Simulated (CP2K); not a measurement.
# GFN2-xTB run of NbN3H6O (SMILES [NH]=[Nb]([NH2])([NH2])[OH])

What is the energy change on altering one bond length of NbN3H6O at GFN2-xTB? 

The calculation is run with CP2K 2026.2.

5 further runs of the same task are left out: 1 that didn't finish, 4 set aside as unsound or not needed.

## Step 1: The molecule

NbN3H6O has 11 atoms, charge 0, and is taken as a singlet. SMILES: `[NH]=[Nb]([NH2])([NH2])[OH]`. Geometry: relaxed at PBE0-D4/def2-TZVP. This is one conformer, not always the lowest.

Bond lengths: N1–Nb2 1.749 Å, Nb2–N3 1.984 Å, Nb2–N4 1.984 Å, Nb2–O5 1.915 Å, N1–H6 1.008 Å, N3–H7 1.008 Å, N3–H8 1.011 Å, N4–H9 1.008 Å, N4–H10 1.011 Å, O5–H11 0.956 Å. Some angles: N1–Nb2–N3 105.5°, N1–Nb2–N4 105.5°, N1–Nb2–O5 114.6°, N3–Nb2–N4 112.5°, N3–Nb2–O5 109.3°, N4–Nb2–O5 109.3°, Nb2–N1–H6 173.3°, Nb2–N3–H7 125.8°, Nb2–N3–H8 124.1°, Nb2–N4–H9 125.8°.

## Step 2: The energy at GFN2-xTB

gas.inp

```
&global
 project gas
 run_type ENERGY
 print_level MEDIUM
&end global
&force_eval
 method Quickstep
 &dft
  charge 0
  multiplicity 1
  &qs
   method XTB
   eps_default 1.0E-10
   &xtb
    gfn_type TBLITE
    &tblite
     method GFN2
    &end tblite
    check_atomic_charges F
   &end xtb
  &end qs
  &poisson
   periodic NONE
   poisson_solver ANALYTIC
  &end poisson
  &scf
   scf_guess ATOMIC
   eps_scf 1.0E-07
   max_scf 150
   added_mos 8
   &diagonalization
    algorithm STANDARD
   &end diagonalization
   &mixing
    method DIRECT_P_MIXING
    alpha 0.4
   &end mixing
   &smear ON
    method FERMI_DIRAC
    electronic_temperature [K] 300
   &end smear
  &end scf
  &print
   &moments
    periodic F
    reference COM
    max_moment 1
   &end moments
   &mo ON
    energies T
    occupation_numbers T
    ndigits 6
    &each
     qs_scf 0
    &end each
    add_last NUMERIC
   &end mo
   &hirshfeld OFF
   &end hirshfeld
  &end print
 &end dft
 &subsys
  &cell
   abc [angstrom] 20.3 20.5 20.2
   periodic NONE
  &end cell
  &coord
   N      8.858800    10.516950    11.262400
   Nb    10.233600    10.028350    10.298800
   N     11.058300     8.512750    11.279100
   N     11.418900    11.617950    10.219600
   O      9.802900     9.470850     8.518100
   H      8.000600    10.774450    11.724200
   H     10.770300     8.167150    12.180600
   H     11.877200     8.012250    10.962700
   H     11.272000    12.487750    10.706500
   H     12.299400    11.643850     9.724300
   H      8.991300     9.395550     8.019400
  &end coord
 &end subsys
&end force_eval
```

Run with:

```console
$ OMP_NUM_THREADS=1 cp2k.psmp -i gas.inp > gas.out 2>&1
```

Output (excerpt; [...] marks lines left out):

```text
CP2K| version string:                                       CP2K version 2026.2
[...]
 GLOBAL| Method name                                                        CP2K
[...]
 GLOBAL| Run type                                                         ENERGY
[...]
                             - Atoms:                                         11
[...]
                             - Spherical basis functions:                     31
[...]
 Number of electrons:                                                         32
[...]
  *** SCF run converged in    46 steps ***
[...]
  Fermi energy:                                                -0.28814616311030
[...]
 TB_DIPOLE| Moment [Debye]          0.09353026       0.51056628       1.52563918
 TB_DIPOLE| Derivative [a.u.]       0.00000000       0.00000000       0.00000000
[...]
 ENERGY| Total FORCE_EVAL ( QS ) energy [hartree]            -17.698112644806656
[...]
```

Run time: 0.54 s. Hardware: 1 thread of Arm Neoverse N1, shared host; peak memory 0.14 GiB.

## Step 3: The distorted shape at the same level

job.inp

```
&FORCE_EVAL
   METHOD QUICKSTEP
   &DFT
      &QS
         METHOD XTB
         EPS_DEFAULT 1.0E-10
         &XTB
            GFN_TYPE TBLITE
            &TBLITE
               METHOD GFN2
            &END
            CHECK_ATOMIC_CHARGES F
         &END
      &END
      # cluster boundary conditions
      &POISSON
         PERIODIC NONE
         POISSON_SOLVER ANALYTIC
      &END
      # SCF settings
      &SCF
         SCF_GUESS ATOMIC
         EPS_SCF 1.0E-07
         MAX_SCF 150
         ADDED_MOS 8
         &DIAGONALIZATION
            ALGORITHM STANDARD
         &END
         &MIXING
            METHOD DIRECT_P_MIXING
            ALPHA 0.4
         &END
         &SMEAR ON
            METHOD FERMI_DIRAC
            ELECTRONIC_TEMPERATURE [K] 300
         &END
      &END
      # extra output
      &PRINT
         &MOMENTS
            PERIODIC F
            REFERENCE COM
            MAX_MOMENT 1
         &END
         &MO ON
            ENERGIES T
            OCCUPATION_NUMBERS T
            NDIGITS 6
            &EACH
               QS_SCF 0
            &END
            ADD_LAST NUMERIC
         &END
         &HIRSHFELD OFF
         &END
      &END
   &END
   # atoms, cell and kinds
   &SUBSYS
      # box in angstrom
      &CELL
         ABC 20.7 21 20.2
         PERIODIC NONE
      &END
      &COORD
         N      8.851374    10.488772    11.262400
         Nb    10.226174    10.000172    10.298800
         N     11.050874     8.484572    11.279100
         N     11.826326    12.146128    10.191880
         O      9.795474     9.442672     8.518100
         H      7.993174    10.746272    11.724200
         H     10.762874     8.138972    12.180600
         H     11.869774     7.984072    10.962700
         H     11.679426    13.015928    10.678780
         H     12.706826    12.172028     9.696580
         H      8.983874     9.367372     8.019400
      &END
   &END
&END

&GLOBAL
   PROJECT_NAME job
   RUN_TYPE ENERGY
   PRINT_LEVEL MEDIUM
&END
```

Run with:

```console
$ OMP_NUM_THREADS=1 cp2k.psmp -i job.inp > job.out 2>&1
```

Output (excerpt; [...] marks lines left out):

```text
CP2K| version string:                                       CP2K version 2026.2
[...]
 GLOBAL| Method name                                                        CP2K
[...]
 GLOBAL| Run type                                                         ENERGY
[...]
                             - Atoms:                                         11
[...]
                             - Spherical basis functions:                     31
[...]
 Number of electrons:                                                         32
[...]
  *** SCF run converged in    50 steps ***
[...]
  Fermi energy:                                                -0.31461932397131
[...]
 TB_DIPOLE| Moment [Debye]         -1.12273798      -1.35674150       1.73032563
 TB_DIPOLE| Derivative [a.u.]       0.00000000       0.00000000       0.00000000
[...]
 ENERGY| Total FORCE_EVAL ( QS ) energy [hartree]            -17.648028807694939
[...]
```

It took 0.61 s on 1 thread of Arm Neoverse N1, shared host; peak memory 0.14 GiB.

## Step 4: Summary of results

Level: GFN2-xTB.

```
                                                          quantity         value
                                         first shape: total energy  -17.69811 Eh
            first shape: dipole moment (from atomic charges alone)        1.61 D
                                          first shape: HOMO energy     -10.35 eV
                                          first shape: LUMO energy      -6.96 eV
                                        first shape: HOMO–LUMO gap       3.38 eV
                                     distorted shape: total energy  -17.64803 Eh
        distorted shape: dipole moment (from atomic charges alone)        2.47 D
                                      distorted shape: HOMO energy      -9.20 eV
                                      distorted shape: LUMO energy      -7.92 eV
                                    distorted shape: HOMO–LUMO gap       1.28 eV
energy change with the Nb2–N4 bond stretched from 1.984 to 2.679 Å      1.363 eV
```

**Reading.** With the Nb2–N4 bond stretched from 1.984 to 2.679 Å the energy rises by 1.36 eV (131 kJ/mol). The first shape isn't relaxed at this level, so the change isn't measured from a minimum. The dipole (first shape) comes from point charges on the atoms alone, without atomic dipoles, so it is partial. The dipole (distorted shape) comes from point charges on the atoms alone, without atomic dipoles, so it is partial.
